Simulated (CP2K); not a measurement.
**GeNH4Cl (SMILES [NH2][GeH2][Cl]): PM6**

Aim: the energy change on altering one bond length of GeNH4Cl at PM6, from 2 runs. 

The calculation is run with CP2K 2026.2.

4 further runs of the same task are left out: 4 that didn't finish. Runs told in other sessions of the task aren't counted.

**1. The molecule**

The species is GeNH4Cl (7 atoms), meant as a singlet with charge 0. SMILES: `[NH2][GeH2][Cl]`. The shape is that of a PBE0-D4/def2-TZVP optimisation. This is one conformer, not always the lowest.

Bond lengths: N1–Ge2 1.818 Å, Ge2–Cl3 2.176 Å, N1–H4 1.010 Å, N1–H5 1.010 Å, Ge2–H6 1.530 Å, Ge2–H7 1.530 Å. Angles: N1–Ge2–Cl3 112.8°, N1–Ge2–H6 108.7°, N1–Ge2–H7 108.7°, Cl3–Ge2–H6 105.8°, Cl3–Ge2–H7 105.8°, Ge2–N1–H4 115.0°, Ge2–N1–H5 115.0°, H6–Ge2–H7 115.1°, H4–N1–H5 109.1°.

**2. A single-point energy at PM6**

calc.inp

```
&GLOBAL
   PROJECT_NAME calc
   RUN_TYPE ENERGY
   PRINT_LEVEL MEDIUM
&END GLOBAL

&FORCE_EVAL
   METHOD QS
   &DFT
      &QS
         METHOD PM6
         EPS_DEFAULT 1.0E-10
         &SE
            &COULOMB
               CUTOFF [angstrom] 50
               RC_RANGE [angstrom] 0
            &END COULOMB
            &EXCHANGE
               CUTOFF [angstrom] 50
               RC_RANGE [angstrom] 0
            &END EXCHANGE
         &END SE
      &END QS
      &POISSON
         PERIODIC NONE
         POISSON_SOLVER ANALYTIC
      &END POISSON
      &SCF
         SCF_GUESS ATOMIC
         EPS_SCF 1.0E-06
         MAX_SCF 100
         &DIAGONALIZATION
            ALGORITHM STANDARD
         &END DIAGONALIZATION
         &MIXING
            METHOD DIRECT_P_MIXING
            ALPHA 0.4
         &END MIXING
      &END SCF
      &PRINT
         &MOMENTS
            PERIODIC F
            REFERENCE COM
            MAX_MOMENT 1
         &END MOMENTS
         &MO ON
            ENERGIES T
            OCCUPATION_NUMBERS T
            NDIGITS 6
            &EACH
               QS_SCF 0
            &END EACH
            ADD_LAST NUMERIC
         &END MO
         &HIRSHFELD OFF
         &END HIRSHFELD
      &END PRINT
   &END DFT
   &SUBSYS
      &CELL
         ABC 15.6 14.9 15.2
         PERIODIC NONE
      &END CELL
      &COORD
         N     -0.792900     0.515500    -0.722700
         Ge     0.579900     0.003300     0.353200
         Cl     0.394500    -2.054600     1.034500
         H     -1.700900     0.526800    -0.279600
         H     -0.858900     0.014700    -1.597700
         H      0.559300     0.864900     1.617200
         H      1.880200     0.061300    -0.450600
      &END COORD
      &TOPOLOGY
         &CENTER_COORDINATES
         &END CENTER_COORDINATES
      &END TOPOLOGY
   &END SUBSYS
&END FORCE_EVAL
```

Run with:

```sh
$ OMP_NUM_THREADS=1 cp2k.psmp -i calc.inp -o calc.out
```

Log:

```text
CP2K| version string:                                       CP2K version 2026.2
[...]
 GLOBAL| Method name                                                        CP2K
[...]
 GLOBAL| Run type                                                         ENERGY
[...]
                             - Atoms:                                          7
[...]
                             - Spherical basis functions:                     21
[...]
 Number of electrons:                                                         20
[...]
     1 P_Mix/Diag. 0.40E+00    0.0     0.76677855       -17.2753872841 -1.73E+01
[...]
    16 DIIS/Diag.  0.15E-06    0.0     0.00000037       -20.9365187857 -1.15E-11
  *** SCF run converged in    16 steps ***
  Core-core repulsion energy [eV]:                            827.31242869735593
  Core Hamiltonian energy [eV]:                              -907.39051791007148
  Two-electron integral energy [eV]:                         -979.26712016810689
  Electronic energy [eV]:                                   -1397.02407799412481
  Total energy [eV]:                                         -569.71164929676900
  Atomic reference energy [eV]:                               568.59703271533033
  Heat of formation [kcal/mol]:                               -25.70367102698972
[...]
 SE_DIPOLE| Moment [Debye]          0.03119686      -1.87013034       0.74671544
 SE_DIPOLE| Derivative [a.u.]       0.00000000       0.00000000       0.00000000
 ENERGY| Total FORCE_EVAL ( QS ) energy [hartree]            -20.936518785666351
[...]
```

It took 0.26 s on 1 thread of Arm Neoverse V1, shared host.

**3. The distorted shape, same level**

molecule.inp

```
&GLOBAL
  PROJECT molecule
  RUN_TYPE ENERGY
  PRINT_LEVEL MEDIUM
&END GLOBAL

&FORCE_EVAL
  METHOD QUICKSTEP
  &DFT
    &QS
      METHOD PM6
      EPS_DEFAULT 1.0E-10
      &SE
        &COULOMB
          CUTOFF [angstrom] 50
          RC_RANGE [angstrom] 0
        &END COULOMB
        &EXCHANGE
          CUTOFF [angstrom] 50
          RC_RANGE [angstrom] 0
        &END EXCHANGE
      &END SE
    &END QS
    &POISSON
      PERIODIC NONE
      POISSON_SOLVER ANALYTIC
    &END POISSON
    &SCF
      SCF_GUESS ATOMIC
      EPS_SCF 1.0E-06
      MAX_SCF 100
      &DIAGONALIZATION
        ALGORITHM STANDARD
      &END DIAGONALIZATION
      &MIXING
        METHOD DIRECT_P_MIXING
        ALPHA 0.4
      &END MIXING
    &END SCF
    &PRINT
      &MOMENTS
        PERIODIC F
        REFERENCE COM
        MAX_MOMENT 1
      &END MOMENTS
      &MO ON
        ENERGIES T
        OCCUPATION_NUMBERS T
        NDIGITS 6
        &EACH
          QS_SCF 0
        &END EACH
        ADD_LAST NUMERIC
      &END MO
      &HIRSHFELD OFF
      &END HIRSHFELD
    &END PRINT
  &END DFT
  &SUBSYS
    &CELL
      ABC 16.2 14.9 15.2
      PERIODIC NONE
    &END CELL
    &COORD
      N     -1.443071     0.486499    -0.320787
      Ge    -0.070271    -0.025701     0.755113
      Cl    -0.255671    -2.083601     1.436413
      H     -2.351071     0.497799     0.122313
      H     -1.509071    -0.014301    -1.195787
      H     -0.090871     0.835899     2.019113
      H      1.880200     0.061300    -0.450600
    &END COORD
    &TOPOLOGY
      &CENTER_COORDINATES
      &END CENTER_COORDINATES
    &END TOPOLOGY
  &END SUBSYS
&END FORCE_EVAL
```

Run with:

```sh
$ OMP_NUM_THREADS=1 cp2k.psmp -i molecule.inp -o molecule.out
```

Log:

```text
CP2K| version string:                                       CP2K version 2026.2
[...]
 GLOBAL| Method name                                                        CP2K
[...]
 GLOBAL| Run type                                                         ENERGY
[...]
                             - Atoms:                                          7
[...]
                             - Spherical basis functions:                     21
[...]
 Number of electrons:                                                         20
[...]
     1 P_Mix/Diag. 0.40E+00    0.0     0.76347206       -17.3796500862 -1.74E+01
[...]
    17 DIIS/Diag.  0.16E-06    0.0     0.00000035       -20.8402981875 -1.09E-11
  *** SCF run converged in    17 steps ***
  Core-core repulsion energy [eV]:                            807.46841037172283
  Core Hamiltonian energy [eV]:                              -903.46950860657546
  Two-electron integral energy [eV]:                         -942.18451086138055
  Electronic energy [eV]:                                   -1374.56176403726568
  Total energy [eV]:                                         -567.09335366554285
  Atomic reference energy [eV]:                               568.59703271533033
  Heat of formation [kcal/mol]:                                34.67566539879567
[...]
 SE_DIPOLE| Moment [Debye]         -0.50664260      -1.84019922       1.06687100
 SE_DIPOLE| Derivative [a.u.]       0.00000000       0.00000000       0.00000000
 ENERGY| Total FORCE_EVAL ( QS ) energy [hartree]            -20.840298187514183
[...]
```

It took 0.26 s on 1 thread of Arm Neoverse V1, shared host.

**4. Summary of results**

At PM6:

```
                                                          quantity           value
                                         first shape: total energy    -20.93652 Eh
                                        first shape: dipole moment          2.01 D
                                          first shape: HOMO energy       -10.09 eV
                                    first shape: heat of formation  -25.7 kcal/mol
                                     distorted shape: total energy    -20.84030 Eh
                                    distorted shape: dipole moment          2.19 D
                                      distorted shape: HOMO energy        -9.39 eV
                                distorted shape: heat of formation   34.7 kcal/mol
energy change with the Ge2–H7 bond stretched from 1.530 to 2.295 Å        2.618 eV
```

In words: One bond (distorted shape) is far stretched, which a spin-restricted single reference describes badly. With the Ge2–H7 bond stretched from 1.530 to 2.295 Å the energy rises by 2.62 eV (253 kJ/mol). The first shape isn't relaxed at this level, so the change isn't measured from a minimum. A restricted reference can't describe the breaking bond well at this length.
